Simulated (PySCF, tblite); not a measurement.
**C₆H₆B radical: geometry, infrared bands and EPR parameters**

Aim: predict the infrared bands and EPR parameters of C₆H₆B radical (`[BH]C1=C[C@@H]2[C@@H]3[C@H]1[C@H]23`).

Computed with tblite 0.8.0 and PySCF 2.14.0, with density-fitted response routines of our own, on a single molecule in the gas phase. Atoms are numbered from 0 throughout.

**1. The molecule as given**

13 atoms, charge 0, multiplicity 2; geometry from: force field or distance geometry start.

Bonds of the start (Å): B0–C1 1.58, C1–C2 1.34, C2–C3 1.51, C3–C4 1.53, C4–C5 1.51, C5–C6 1.51, C5–C1 1.50, C6–C3 1.52, C6–C4 1.50, B0–H7 1.18, C2–H8 1.08, C3–H9 1.11, C4–H10 1.11, C5–H11 1.11, C6–H12 1.12.

**2. Geometry optimisation with GFN2-xTB**

Job settings and geometry (Å):

```
{"job": {"kind": "relax", "xc": "GFN2-xTB", "basis": "xTB"}, "charge": 0, "multiplicity": 2}
B      2.692800     0.213800    -0.007800
C      1.117700     0.236500    -0.076800
C      0.367200     1.273100    -0.461500
C     -1.075600     0.850500    -0.371100
C     -0.990600    -0.133400     0.793600
C      0.205900    -0.903800     0.287100
C     -0.972100    -0.642100    -0.617200
H      3.260500    -0.748900     0.356100
H      0.725300     2.245900    -0.781700
H     -2.016700     1.414200    -0.513800
H     -1.882600    -0.611800     1.254400
H      0.423900    -1.872400     0.792900
H     -1.860000    -1.321000    -0.672000
```

The run is started by

```console
$ OMP_NUM_THREADS=1 python probes_run.py task.json out
```

This one command runs all jobs of the session in turn.

Output:

```text
step      E/eV     max force
  0    -459.55961    3.064
  1    -459.90990    1.259
  2    -460.11686    1.303
  3    -460.37880    2.838
  4    -460.55124    1.365
  5    -460.78460    1.508
  6    -460.94398    1.670
  7    -461.09564    1.219
  8    -461.15424    0.484
  9    -461.17439    0.391
 10    -461.19217    0.453
 11    -461.20881    0.435
 12    -461.22135    0.271
 13    -461.22852    0.224
 14    -461.23391    0.221
 15    -461.23916    0.201
 16    -461.24280    0.137
 17    -461.24466    0.113
 18    -461.24580    0.113
 19    -461.24708    0.151
 20    -461.24910    0.152
 21    -461.25191    0.155
 22    -461.25511    0.168
 23    -461.25793    0.122
 24    -461.26020    0.146
 25    -461.26224    0.163
 26    -461.26475    0.149
 27    -461.26795    0.183
 28    -461.27087    0.145
 29    -461.27220    0.107
 30    -461.27278    0.108
 31    -461.27305    0.047
 32    -461.27329    0.050
 33    -461.27346    0.064
 34    -461.27365    0.061
 35    -461.27385    0.041
 36    -461.27401    0.030
 37    -461.27411    0.032
 38    -461.27419    0.031
 39    -461.27426    0.024
 40    -461.27433    0.023
 41    -461.27438    0.020
 42    -461.27441    0.014
 43    -461.27443    0.009
```

The steps of the relaxation: (not every step is listed)

| step | energy from step 0 (eV) | largest force (eV/Å) |
| --- | --- | --- |
| 0 | 0.0000 | 3.0637 |
| 1 | -0.3503 | 1.2588 |
| 2 | -0.5572 | 1.3028 |
| 3 | -0.8192 | 2.8376 |
| 4 | -0.9916 | 1.3655 |
| 5 | -1.2250 | 1.5085 |
| 6 | -1.3844 | 1.6702 |
| 7 | -1.5360 | 1.2188 |
| 8 | -1.5946 | 0.4838 |
| 11 | -1.6492 | 0.4349 |
| 14 | -1.6743 | 0.2215 |
| 17 | -1.6850 | 0.1127 |
| 20 | -1.6895 | 0.1524 |
| 23 | -1.6983 | 0.1219 |
| 26 | -1.7051 | 0.1487 |
| 29 | -1.7126 | 0.1072 |
| 32 | -1.7137 | 0.0496 |
| 35 | -1.7142 | 0.0410 |
| 38 | -1.7146 | 0.0314 |
| 39 | -1.7147 | 0.0239 |
| 40 | -1.7147 | 0.0233 |
| 41 | -1.7148 | 0.0198 |
| 42 | -1.7148 | 0.0139 |
| 43 | -1.7148 | 0.0090 |

Distances of close pairs at the start and the end, largest changes first:

| bond | before (Å) | after (Å) | change (Å) |
| --- | --- | --- | --- |
| B0–C1 | 1.577 | 1.421 | -0.156 |
| C1–C2 | 1.336 | 1.399 | +0.063 |
| C6–H12 | 1.119 | 1.069 | -0.050 |
| C4–H10 | 1.112 | 1.069 | -0.043 |
| C4–C6 | 1.500 | 1.463 | -0.037 |
| C2–C3 | 1.506 | 1.470 | -0.036 |
| C5–H11 | 1.114 | 1.080 | -0.034 |
| B0–H7 | 1.175 | 1.146 | -0.030 |

The end geometry stands in the next job.

**3. Infrared spectrum with GFN2-xTB**

Job settings and geometry (Å):

```
{"job": {"kind": "ir", "xc": "GFN2-xTB", "basis": "xTB"}, "charge": 0, "multiplicity": 2}
B      2.530560    -0.102339     0.099233
C      1.134191     0.131815    -0.020526
C      0.355115     1.217106    -0.436610
C     -1.048111     0.795006    -0.319535
C     -1.172227    -0.199943     0.820970
C      0.069723    -0.895580     0.328124
C     -1.136941    -0.702905    -0.552323
H      3.646161    -0.336232     0.216467
H      0.695624     2.173033    -0.777323
H     -1.864081     1.452152    -0.582934
H     -1.817587    -0.311942     1.665841
H      0.348126    -1.873775     0.692949
H     -1.744943    -1.345910    -1.152062
```

Output:

```text
mode    cm-1     km/mol
  1     190.1      2.61
  2     195.7      0.72
  3     299.5      0.14
  4     469.6      1.38
  5     549.6     11.67
  6     569.5    115.44
  7     573.8      0.05
  8     622.4      5.66
  9     713.7      1.48
 10     792.4     23.41
 11     803.8      3.30
 12     852.4      5.57
 13     872.4      7.42
 14     927.2      0.56
 15     946.1      0.01
 16     953.0      1.37
 17     985.1      0.49
 18    1023.5      2.11
 19    1059.1      0.08
 20    1086.0      1.96
 21    1127.8     14.73
 22    1177.9      2.15
 23    1203.0      0.65
 24    1253.4      1.18
 25    1280.6      8.44
 26    1433.3      1.19
 27    1470.9     17.21
 28    2856.2     83.95
 29    3070.8     68.20
 30    3076.9     40.33
 31    3150.8     46.12
 32    3163.9     33.27
 33    3171.9     45.43
```

The strongest bands and the atoms that carry them (share of the mass-weighted mode):

| cm⁻¹ | km/mol | atoms |
| --- | --- | --- |
| 570 | 115.4 | H7 57 %, B0 34 % |
| 792 | 23.4 | C6 19 %, C4 19 %, C3 18 %, H12 13 % |
| 2856 | 84.0 | H7 89 %, B0 11 % |
| 3071 | 68.2 | H11 90 % |
| 3077 | 40.3 | H9 90 % |
| 3151 | 46.1 | H10 47 %, H12 46 % |
| 3164 | 33.3 | H12 45 %, H10 45 % |
| 3172 | 45.4 | H8 92 % |

**4. EPR parameters: B3LYP/pcH-1**

Same as in step 3 but for these lines:

```diff
@@ -1,2 +1,2 @@
-{"job": {"kind": "ir", "xc": "GFN2-xTB", "basis": "xTB"}, "charge": 0, "multiplicity": 2}
+{"job": {"kind": "epr", "basis": "pcH-1"}, "charge": 0, "multiplicity": 2}
 B      2.530560    -0.102339     0.099233
```

With the program's defaults for keys left out, this is: UKS B3LYP, pcH-1 on B C H, non-relativistic, mean-field spin-orbit, GIAO.

Output:

```text
UKS, coarse grid
  cycle   1  E = -256.84322401  |g| = 3.35e-01
  cycle   2  E = -256.69619451  |g| = 6.14e-01
  cycle   3  E = -256.90825909  |g| = 6.71e-02
  cycle   4  E = -256.91061852  |g| = 4.23e-02
  cycle   5  E = -256.91170666  |g| = 1.48e-02
  cycle   6  E = -256.91185424  |g| = 5.13e-03
  cycle   7  E = -256.91188930  |g| = 2.91e-03
  cycle   8  E = -256.91189785  |g| = 1.04e-03
  cycle   9  E = -256.91189839  |g| = 1.93e-04
UKS, final grid
  cycle   1  E = -256.91189498  |g| = 2.29e-04
  cycle   2  E = -256.91189493  |g| = 3.94e-04
  cycle   3  E = -256.91189502  |g| = 4.06e-05
  cycle   4  E = -256.91189502  |g| = 2.12e-05
E = -256.91189502 Eh   <S^2> = 0.7730 (exact 0.7500)
g shifts (ppm)      1          2          3
  rmc          -118       -118       -118
  gc             26          0         21
  oz_so        -758        158        545
  total        -850         40        448
hyperfine (MHz)  atom isotope    a_iso     a_fc   dipolar eigenvalues
    0   11B      40.09      40.09    -29.32    -27.58     56.90
    1   13C     -48.06     -48.06    -24.75      9.57     15.17
    2   13C      60.78      60.78    -55.51    -54.41    109.92
    3   13C     -26.80     -26.80     -1.19     -0.84      2.03
    4   13C      25.73      25.73     -6.42     -4.87     11.29
    5   13C       2.28       2.28     -0.90     -0.17      1.06
    6   13C      25.72      25.72     -6.41     -4.84     11.25
    7    1H     -40.29     -40.29    -14.66      2.65     12.02
    8    1H     -44.70     -44.70    -25.28     -0.12     25.40
    9    1H       0.52       0.52     -2.57     -2.20      4.77
   10    1H       4.67       4.67     -2.94     -1.05      3.99
   11    1H      -0.63      -0.63     -1.72     -0.18      1.90
   12    1H       4.80       4.80     -2.93     -1.05      3.98
```

Run time: 39 s. Hardware: 1 thread of Arm Neoverse V1, shared host; peak memory 0.88 GiB.

Principal g values 2.00147, 2.00236, 2.00277; g(iso) = 2.00220, against 2.00232 for a free electron.

Hyperfine couplings; where a row names several nuclei, a(iso) is their mean (it holds for fast rotation or exchange) and the dipolar term the largest among them:

| nuclei | isotope | a(iso) (MHz) | a(iso) (G, at g = 2.0023) | largest dipolar term (MHz) |
| --- | --- | --- | --- | --- |
| C2 | 13C | 60.8 | 21.7 | 109.9 |
| C1 | 13C | -48.1 | -17.1 | -24.7 |
| H8 | 1H | -44.7 | -16.0 | 25.4 |
| H7 | 1H | -40.3 | -14.4 | -14.7 |
| B0 | 11B | 40.1 | 14.3 | 56.9 |
| C3 | 13C | -26.8 | -9.6 | 2.0 |
| C4, C6 | 13C | 25.7 | 9.2 | 11.3 |
| H10, H12 | 1H | 4.7 | 1.7 | 4.0 |
| C5 | 13C | 2.3 | 0.8 | 1.1 |
| H11 | 1H | -0.6 | -0.2 | 1.9 |
| H9 | 1H | 0.5 | 0.2 | 4.8 |

Mulliken spin populations:

B0 0.55; C1 -0.21; C2 0.69; C3 -0.06; C4 0.04; C5 0.01; C6 0.04; H7 -0.03; H8 -0.03; H9 0.00; H10 0.00; H11 0.00; H12 0.00

In first order the couplings over 0.8 MHz of 1H, 11B give 48 distinct lines over 76.6 G, if the averaged nuclei exchange fast; the same motion can average rows kept apart here too.

The fields below are evaluated on a grid from the run's orbitals.

ELF in a plane through or near 9 of the atoms.

Values, 10 rows by 14 columns:
```
0.00 0.00 0.00 0.00 0.00 0.00 0.00 0.00 0.00 0.00 0.00 0.00 0.00 0.00
0.00 0.00 0.00 0.00 0.00 0.00 0.00 0.00 0.00 0.00 0.00 0.00 0.00 0.00
0.00 0.00 0.00 0.00 0.00 0.09 0.98 0.82 0.00 0.00 0.00 0.00 0.00 0.00
0.00 0.00 0.20 0.37 0.02 0.04 0.99 0.84 0.05 0.12 0.01 0.00 0.00 0.00
0.00 0.03 1.00 1.00 0.20 0.52 0.81 0.22 0.78 0.66 0.05 0.00 0.00 0.00
0.00 0.02 0.99 0.98 0.19 0.58 0.37 0.11 0.63 0.15 0.01 0.00 0.00 0.00
0.00 0.00 0.04 0.05 0.05 0.22 0.21 0.92 0.36 0.99 0.45 0.00 0.00 0.00
0.00 0.00 0.00 0.00 0.00 0.75 1.00 0.34 0.37 0.99 0.46 0.00 0.00 0.00
0.00 0.00 0.00 0.00 0.00 0.52 0.96 0.09 0.00 0.02 0.00 0.00 0.00 0.00
0.00 0.00 0.00 0.00 0.00 0.00 0.00 0.00 0.00 0.00 0.00 0.00 0.00 0.00
```
The map spans 12.5 Å across and 9.8 Å up, centred on the molecule. Atoms in the plane (x, y in Å): B0 (-2.5, 0.1), C1 (-1.1, -0.1), C2 (-0.4, -1.3), C3 (1.0, -0.9), C5 (-0.1, 1.0), H7 (-3.6, 0.4), H8 (-0.7, -2.3), H9 (1.9, -1.6), H11 (-0.3, 2.0).

log10 of the density (e/Å³) in the same plane.

Ten even steps from '0' (-4.0) to '9' (1.8):
```
0000000000000000000000000000
0000000000000000000000000000
0000000000001110000000000000
0000000000123322100000000000
0000000001234443221000000000
0000122222346654333210000000
0001233333456765444321000000
0013445554556776665431000000
0013466665667877765432000000
0023567797777666765432000000
0013456677797666765431000000
0012344556677778976432000000
0001233344567977776532000000
0000111223567766666532000000
0000000123567654555431000000
0000000013455543333210000000
0000000002344432222100000000
0000000000122211000000000000
0000000000001000000000000000
0000000000000000000000000000
```
The map spans 12.5 Å across and 9.8 Å up, centred on the molecule. Atoms in the plane (x, y in Å): B0 (-2.5, 0.1), C1 (-1.1, -0.1), C2 (-0.4, -1.3), C3 (1.0, -0.9), C5 (-0.1, 1.0), H7 (-3.6, 0.4), H8 (-0.7, -2.3), H9 (1.9, -1.6), H11 (-0.3, 2.0).

On the surface of density 0.002 e/bohr³ the electrostatic potential runs from -1.08 V near C1 to 1.43 V near B0.

The spin density lies nearest to C2 36 %; B0 31 %; C1 10 % (beta excess); H7, H8 about 6 % each.

**5. Results**

| quantity | value |
| --- | --- |
| strongest single infrared mode (GFN2-xTB) | 570 cm⁻¹, 115 km/mol |
| zero-point energy (GFN2-xTB) | 59.9 kcal/mol |
| g(iso) (B3LYP) | 2.00220 |
| ⟨S²⟩ | 0.773 (exact 0.75) |
| largest a(iso) (averaged by class) | 13C on C2, 60.8 MHz |
| potential on the surface of density 0.002 e/bohr³, 1st and 99th percentile | -1.08 V and 1.43 V |

In words: Over 43 steps the energy fell by 1.715 eV; of the close pairs, B0–C1 changed most, 1.577 to 1.421 Å. All 33 modes are real, so the xTB geometry is a minimum. The strongest single mode, at 570 cm⁻¹, moves mainly H7 and B0. Unscaled tight-binding wavenumbers are off by several per cent, some by more. Its intensities can rank the bands wrongly. The largest spin populations lie on C2 (0.69 e), B0 (0.55 e). The isotropic g lies 0.1 ppt below the free-electron value. The conformer search found further structures of the same energy, which may be mirror or relabelled copies of this one.
